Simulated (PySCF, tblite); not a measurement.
# C5H12BrFSi: geometry, infrared bands and NMR shifts

Aim: predict the infrared bands and NMR shifts of C5H12BrFSi (`CCC[Si@@H](CF)CBr`).

Programs: tblite 0.8.0 and PySCF 2.14.0, with density-fitted response routines of our own. Each step states its level of theory. These are calculated values for one molecule in the gas phase, unless marked as measured. Atoms are numbered from 0 throughout.

### 1 The molecule as given

20 atoms, charge 0, multiplicity 1; geometry from: force field or distance geometry start.

Bonds of the start (Å): C0–C1 1.54, C1–C2 1.48, C2–Si3 1.85, Si3–C4 1.88, C4–F5 1.37, Si3–C6 1.85, C6–Br7 1.95, C0–H8 1.13, C0–H9 1.09, C0–H10 1.12, C1–H11 1.10, C1–H12 1.12, C2–H13 1.13, C2–H14 1.13, Si3–H15 1.49, C4–H16 1.12, C4–H17 1.11, C6–H18 1.11, C6–H19 1.10.

### 2 Optimising the geometry with GFN2-xTB

The job: settings as JSON, then the geometry in Å.

```
{"job": {"kind": "relax", "xc": "GFN2-xTB", "basis": "xTB"}, "charge": 0, "multiplicity": 1}
C      2.979700    -0.410900    -0.063000
C      1.528000    -0.793900     0.295100
C      0.704400     0.410700     0.069400
Si    -1.102100     0.248800     0.417100
C     -1.937800     1.733700    -0.366900
F     -2.099900     2.665600     0.620400
C     -1.917000    -1.251900    -0.282700
Br    -3.596900    -1.443800     0.696400
H      3.232900     0.403600     0.671300
H      3.669000    -1.244700     0.041800
H      2.965500    -0.002500    -1.102800
H      1.475800    -1.232600     1.304800
H      1.257800    -1.545600    -0.486100
H      0.855600     0.776000    -0.992400
H      1.087000     1.253200     0.722300
H     -1.339800     0.221700     1.887100
H     -1.260600     2.163400    -1.142000
H     -2.894100     1.410100    -0.824600
H     -2.232000    -1.149100    -1.338300
H     -1.380700    -2.201100    -0.130100
```

Command:

```sh
> OMP_NUM_THREADS=1 python probes_run.py task.json out
```

This one command runs all jobs of the session in turn.

The program printed:

```text
step      E/eV     max force
  0    -743.64250    2.375
  1    -743.88337    0.757
  2    -743.94783    0.547
  3    -744.00235    0.459
  4    -744.03799    0.493
  5    -744.06207    0.408
  6    -744.08071    0.306
  7    -744.09741    0.308
  8    -744.11099    0.279
  9    -744.12182    0.234
 10    -744.13011    0.242
 11    -744.13644    0.214
 12    -744.14203    0.186
 13    -744.14730    0.185
 14    -744.15175    0.131
 15    -744.15512    0.137
 16    -744.15766    0.114
 17    -744.15988    0.108
 18    -744.16212    0.109
 19    -744.16439    0.125
 20    -744.16644    0.118
 21    -744.16816    0.086
 22    -744.16973    0.080
 23    -744.17149    0.091
 24    -744.17378    0.120
 25    -744.17682    0.146
 26    -744.18074    0.160
 27    -744.18542    0.148
 28    -744.19031    0.133
 29    -744.19499    0.138
 30    -744.19945    0.171
 31    -744.20349    0.161
 32    -744.20705    0.154
 33    -744.21018    0.122
 34    -744.21320    0.132
 35    -744.21639    0.154
 36    -744.21959    0.140
 37    -744.22172    0.109
 38    -744.22355    0.137
 39    -744.22527    0.106
 40    -744.22864    0.103
 41    -744.23007    0.097
 42    -744.23193    0.084
 43    -744.23313    0.066
 44    -744.23434    0.059
 45    -744.23523    0.060
 46    -744.23591    0.050
 47    -744.23648    0.052
 48    -744.23713    0.077
 49    -744.23786    0.086
 50    -744.23858    0.070
 51    -744.23919    0.047
 52    -744.23968    0.050
 53    -744.24021    0.060
 54    -744.24087    0.060
 55    -744.24208    0.070
 56    -744.24289    0.074
 57    -744.24408    0.074
 58    -744.24513    0.061
 59    -744.24618    0.065
 60    -744.24702    0.077
 61    -744.24785    0.082
 62    -744.24877    0.073
 63    -744.24946    0.110
 64    -744.25064    0.081
 65    -744.25150    0.059
 66    -744.25219    0.055
 67    -744.25254    0.050
 68    -744.25314    0.064
 69    -744.25373    0.069
 70    -744.25454    0.079
 71    -744.25543    0.064
 72    -744.25646    0.073
 73    -744.25753    0.115
 74    -744.25694    0.190
 75    -744.25914    0.077
 76    -744.25970    0.065
 77    -744.26064    0.048
 78    -744.26093    0.049
 79    -744.26168    0.044
 80    -744.26205    0.037
 81    -744.26237    0.033
 82    -744.26259    0.037
 83    -744.26285    0.027
 84    -744.26306    0.022
 85    -744.26324    0.023
 86    -744.26337    0.026
 87    -744.26351    0.032
 88    -744.26367    0.030
 89    -744.26386    0.025
 90    -744.26403    0.025
 91    -744.26413    0.021
 92    -744.26419    0.017
 93    -744.26425    0.017
 94    -744.26431    0.016
 95    -744.26437    0.014
 96    -744.26441    0.017
 97    -744.26443    0.016
 98    -744.26447    0.014
 99    -744.26452    0.016
100    -744.26457    0.014
101    -744.26461    0.014
102    -744.26463    0.013
103    -744.26464    0.010
```

The steps of the relaxation: (not every step is listed)

```tsv
step	energy from step 0 (eV)	largest force (eV/Å)
0	0.0000	2.3748
1	-0.2409	0.7568
2	-0.3053	0.5467
3	-0.3598	0.4594
4	-0.3955	0.4934
5	-0.4196	0.4083
6	-0.4382	0.3056
7	-0.4549	0.3083
8	-0.4685	0.2785
17	-0.5174	0.1083
26	-0.5382	0.1600
35	-0.5739	0.1538
44	-0.5918	0.0591
53	-0.5977	0.0598
62	-0.6063	0.0725
71	-0.6129	0.0643
80	-0.6196	0.0366
89	-0.6214	0.0247
98	-0.6220	0.0144
99	-0.6220	0.0155
100	-0.6221	0.0142
101	-0.6221	0.0145
102	-0.6221	0.0129
103	-0.6221	0.0099
```

Close pairs (by a distance rule), those that changed most:

```tsv
bond	before (Å)	after (Å)	change (Å)
Si3–C6	1.846	1.916	+0.070
C2–Si3	1.847	1.900	+0.053
C1–C2	1.477	1.529	+0.052
Si3–C4	1.876	1.922	+0.046
C2–H14	1.132	1.091	-0.041
C2–H13	1.133	1.093	-0.040
C0–H8	1.125	1.088	-0.038
C0–H10	1.117	1.088	-0.029
```

The final coordinates are the input of the step that follows.

### 3 Harmonic vibrations with GFN2-xTB

The job: settings as JSON, then the geometry in Å.

```
{"job": {"kind": "ir", "xc": "GFN2-xTB", "basis": "xTB"}, "charge": 0, "multiplicity": 1}
C      3.041958    -0.475580    -0.024541
C      1.579522    -0.731957     0.318777
C      0.708457     0.487203     0.015491
Si    -1.122442     0.260812     0.468341
C     -2.139760     1.758021    -0.176992
F     -1.555552     2.932913     0.252995
C     -1.824509    -1.288633    -0.412312
Br    -3.744083    -1.417012    -0.068395
H      3.424210     0.366975     0.547156
H      3.648198    -1.349146     0.203369
H      3.151343    -0.248251    -1.082858
H      1.495733    -0.985998     1.377067
H      1.220715    -1.589182    -0.255194
H      0.810325     0.736743    -1.043809
H      1.096733     1.345246     0.566276
H     -1.346839     0.101320     1.910612
H     -2.175893     1.817943    -1.269071
H     -3.164739     1.768792     0.200405
H     -1.715218    -1.267628    -1.493782
H     -1.393307    -2.211901    -0.036571
```

The program printed:

```text
mode    cm-1     km/mol
  1      35.9      9.16
  2      41.2      0.48
  3      49.6      2.97
  4      65.7      2.39
  5      87.5      0.30
  6     101.9      1.22
  7     145.6      1.84
  8     192.1      2.58
  9     233.5      0.50
 10     235.4      1.26
 11     308.9     17.55
 12     350.4      3.93
 13     561.5     16.69
 14     610.5     64.19
 15     620.5    106.97
 16     664.9     44.56
 17     715.1      9.94
 18     725.4     32.35
 19     745.4     72.10
 20     762.3    100.18
 21     795.7    145.39
 22     841.8     13.15
 23     953.7      6.53
 24    1010.8     18.75
 25    1028.9     65.76
 26    1076.9      1.95
 27    1082.8     13.32
 28    1113.9     22.83
 29    1173.0      3.19
 30    1201.0     12.51
 31    1225.3      0.81
 32    1249.8      8.49
 33    1278.2      2.77
 34    1281.2      1.05
 35    1350.7      8.21
 36    1416.4      1.84
 37    1426.9     14.60
 38    1437.8      1.61
 39    1469.6      2.88
 40    1498.9      1.09
 41    1501.7      3.92
 42    1504.5      1.28
 43    2240.8    224.13
 44    2937.3     21.43
 45    2954.4     11.91
 46    2962.8     32.67
 47    2968.7     52.75
 48    2985.1     29.43
 49    2988.3     29.48
 50    3006.0      7.23
 51    3020.5      5.99
 52    3031.8     47.80
 53    3035.7     46.86
 54    3039.8     29.11
```

Which atoms move in the most intense modes:

```tsv
cm⁻¹	km/mol	atoms
610	64.2	H15 63 %
620	107.0	H15 65 %
745	72.1	Si3 19 %, C4 18 %, H16 13 %, H19 13 %
762	100.2	Si3 24 %, C6 18 %, H17 14 %, C4 11 %
796	145.4	Si3 31 %, C2 29 %
1029	65.8	C4 52 %, F5 40 %
2241	224.1	H15 97 %
2969	52.8	H12 61 %, H11 16 %, H13 12 %
```

### 4 Shielding tensors: PBE0/pcSseg-1

Settings changed since step 3:

```diff
@@ -1,2 +1,2 @@
-{"job": {"kind": "ir", "xc": "GFN2-xTB", "basis": "xTB"}, "charge": 0, "multiplicity": 1}
+{"job": {"kind": "nmr", "xc": "PBE0", "basis": "pcSseg-1"}, "charge": 0, "multiplicity": 1}
 C      3.041958    -0.475580    -0.024541
```

Method: GIAO PBE0/pcSseg-1 NMR shielding, non-relativistic, gas phase.

The program printed:

```text
coarse grid: 74608 points
cycle   1  E = -3160.1036453348  dE = -7.270e-01  |g| = 8.686e-01  |ddm| = 3.898e+00
cycle   2  E = -3160.0764825208  dE =  2.716e-02  |g| = 7.851e-01  |ddm| = 9.411e-01
cycle   3  E = -3160.1680801043  dE = -9.160e-02  |g| = 2.063e-01  |ddm| = 6.589e-01
cycle   4  E = -3160.1749086932  dE = -6.829e-03  |g| = 4.205e-02  |ddm| = 1.390e-01
cycle   5  E = -3160.1751626365  dE = -2.539e-04  |g| = 1.006e-02  |ddm| = 3.080e-02
cycle   6  E = -3160.1751862954  dE = -2.366e-05  |g| = 1.954e-03  |ddm| = 1.044e-02
cycle   7  E = -3160.1751870893  dE = -7.940e-07  |g| = 9.129e-04  |ddm| = 2.715e-03
final grid: 157112 points
cycle   8  E = -3160.1752104594  dE =  1.638e-07  |g| = 1.294e-03  |ddm| = 2.758e-03
cycle   9  E = -3160.1752099400  dE =  5.194e-07  |g| = 1.908e-03  |ddm| = 2.903e-03
cycle  10  E = -3160.1752108943  dE = -9.543e-07  |g| = 1.172e-04  |ddm| = 1.762e-03
cycle  11  E = -3160.1752108974  dE = -3.040e-09  |g| = 7.964e-06  |ddm| = 9.914e-05
cycle  12  E = -3160.1752108974  dE = -6.821e-12  |g| = 4.903e-06  |ddm| = 1.435e-05
converged SCF energy = -3160.1752108974

GIAO shielding tensors (ppm)
atom      isotropic    diamagn.    paramagn.     s11        s22        s33       span
  0 C      165.872     244.996     -79.124    151.295    158.200    188.122     36.827
  1 C      165.207     248.669     -83.462    159.183    163.925    172.511     13.328
  2 C      168.961     256.165     -87.204    156.637    164.715    185.530     28.894
  3 Si     367.389     880.462    -513.073    342.373    360.358    399.435     57.062
  4 C      107.403     247.736    -140.333     58.294     82.469    181.445    123.151
  5 F      482.757     473.391       9.366    427.064    486.308    534.898    107.834
  6 C      165.118     253.241     -88.122    144.592    153.135    197.628     53.035
  7 Br    2480.067    3120.649    -640.582   2139.779   2249.566   3050.855    911.076
  8 H       30.715      28.740       1.975     26.612     28.853     36.681     10.068
  9 H       30.328      27.331       2.996     25.343     27.499     38.141     12.799
 10 H       30.752      29.217       1.535     26.640     29.088     36.529      9.890
 11 H       30.388      32.179      -1.790     24.776     30.920     35.469     10.693
 12 H       30.588      33.468      -2.880     24.106     32.324     35.333     11.227
 13 H       31.027      34.750      -3.723     26.583     30.933     35.564      8.980
 14 H       30.733      33.586      -2.853     25.470     30.876     35.853     10.383
 15 H       27.248      29.485      -2.237     24.010     26.315     31.420      7.410
 16 H       26.858      29.868      -3.010     22.191     27.700     30.683      8.491
 17 H       26.284      27.946      -1.662     20.537     26.860     31.456     10.919
 18 H       29.247      31.375      -2.128     22.133     28.905     36.702     14.569
 19 H       28.949      31.262      -2.313     20.948     28.881     37.018     16.071
```

It took 49 s on 1 thread of Arm Neoverse V2, shared host; peak memory 0.96 GiB.

Shifts follow as δ = σ(reference) − σ, with reference shieldings (ppm) from runs at the same level and on the same kind of geometry: 1H TMS 31.72, 13C TMS 186.9, 29Si TMS 349.2, 19F CFCl3 170.9, 79Br HBr 2622. The references are single molecules in the gas phase, so shifts against H2O, NH3, PH3, H3PO4 or CFCl3 are not on the usual liquid scales and can be off by tens of ppm. Atoms listed in one row are averaged.

```tsv
atoms	environment	σ (ppm)	δ (ppm)	δ scaled to CDCl3
C4	sp3 CH2 bonded to F and Si	107.4	79.5	75.7
C6	sp3 CH2 bonded to Br and Si	165.1	21.8	4.5
C1	sp3 CH2	165.2	21.7	19.3
C0	methyl carbon	165.9	21.1	18.6
C2	sp3 CH2 bonded to Si	169.0	18.0	15.6
H17	hydrogen on an sp3 CH2 bonded to F and Si	26.28	5.43	5.23
H16	hydrogen on an sp3 CH2 bonded to F and Si	26.86	4.86	4.69
H15	hydrogen on a silicon bonded to 3 C	27.25	4.47	–
H19	hydrogen on an sp3 CH2 bonded to Br and Si	28.95	2.77	2.71
H18	hydrogen on an sp3 CH2 bonded to Br and Si	29.25	2.47	2.43
H11	hydrogen on an sp3 CH2	30.39	1.33	1.36
H12	hydrogen on an sp3 CH2	30.59	1.13	1.17
H8, H9, H10	hydrogen on a methyl carbon	30.60	1.12	1.16
H14	hydrogen on an sp3 CH2 bonded to Si	30.73	0.98	1.03
H13	hydrogen on an sp3 CH2 bonded to Si	31.03	0.69	0.76
Si3	silicon bonded to 3 C, H	367.4	-18.2	–
F5	fluorine on an sp3 carbon	482.8	-311.8	–
Br7	bromine bonded to C	2480	142	–
```

The scaled column applies a straight-line fit of computed shieldings to shifts measured in CDCl3, with any fitted terms for Cl, Br or S neighbours, and one for carbons that bear F (root-mean-square error 0.16 ppm for H, 1.9 ppm for C).

Charges from the same density, by scheme (e):

```tsv
atoms	Mulliken	IAO	Hirshfeld	ESP fit
C0	-0.25	-0.41	-0.12	-0.44
C1	-0.31	-0.24	-0.06	0.30
C2	-0.55	-0.54	-0.16	-0.28
Si3	0.83	0.91	0.36	0.56
C4	-0.13	-0.23	-0.07	-0.17
F5	-0.35	-0.33	-0.13	-0.22
C6	-0.51	-0.58	-0.14	-0.87
Br7	-0.18	-0.06	-0.04	-0.05
```

Mayer bond orders: C0–C1 1.06, C1–C2 1.03, C2–Si3 0.91, Si3–C4 0.93, C4–F5 0.84, Si3–C6 0.82, C6–Br7 0.99.

### 5 Outcome

```
                                                              quantity                                                           value
                             strongest single infrared mode (GFN2-xTB)                                           2241 cm⁻¹, 224 km/mol
                                          zero-point energy (GFN2-xTB)                                                   99.1 kcal/mol
                                13C shifts against TMS (PBE0/pcSseg-1)                                79.5, 21.8, 21.7, 21.1, 18.0 ppm
1H shifts against TMS (PBE0/pcSseg-1, means over atoms taken as alike)  5.43, 4.86, 4.47, 2.77, 2.47, 1.33, 1.13, 1.12, 0.98, 0.69 ppm
                               29Si shifts against TMS (PBE0/pcSseg-1)                                                       -18.2 ppm
                              19F shifts against CFCl3 (PBE0/pcSseg-1)                                                      -311.8 ppm
                               79Br shifts against HBr (PBE0/pcSseg-1)                                                         142 ppm
```

What this shows: The optimisation took 103 steps and gained 0.622 eV; among the close pairs (by a distance rule), Si3–C6 changed most, from 1.846 to 1.916 Å. No mode is imaginary among the 54: a minimum at this level. The strongest single mode, at 2241 cm⁻¹, moves mainly H15. GFN2-xTB is a fitted tight-binding method: band positions and strengths are rough. Its intensities can rank the bands wrongly. C6 stands next to heavy halogen, whose spin-orbit shielding this run leaves out, so the computed shift lies too far downfield, most of all for carbon beside Br or I. C4 (sp3 CH2 bonded to F and Si) lies farthest downfield among carbon, at 79.5 ppm; pulled downfield by the heteroatom. At PBE0/pcSseg-1: The largest span, 911 ppm, is at Br7, where the paramagnetic term is -641 ppm. Spin-orbit coupling is left out, which matters for shieldings and couplings at and beside the heavy atoms.
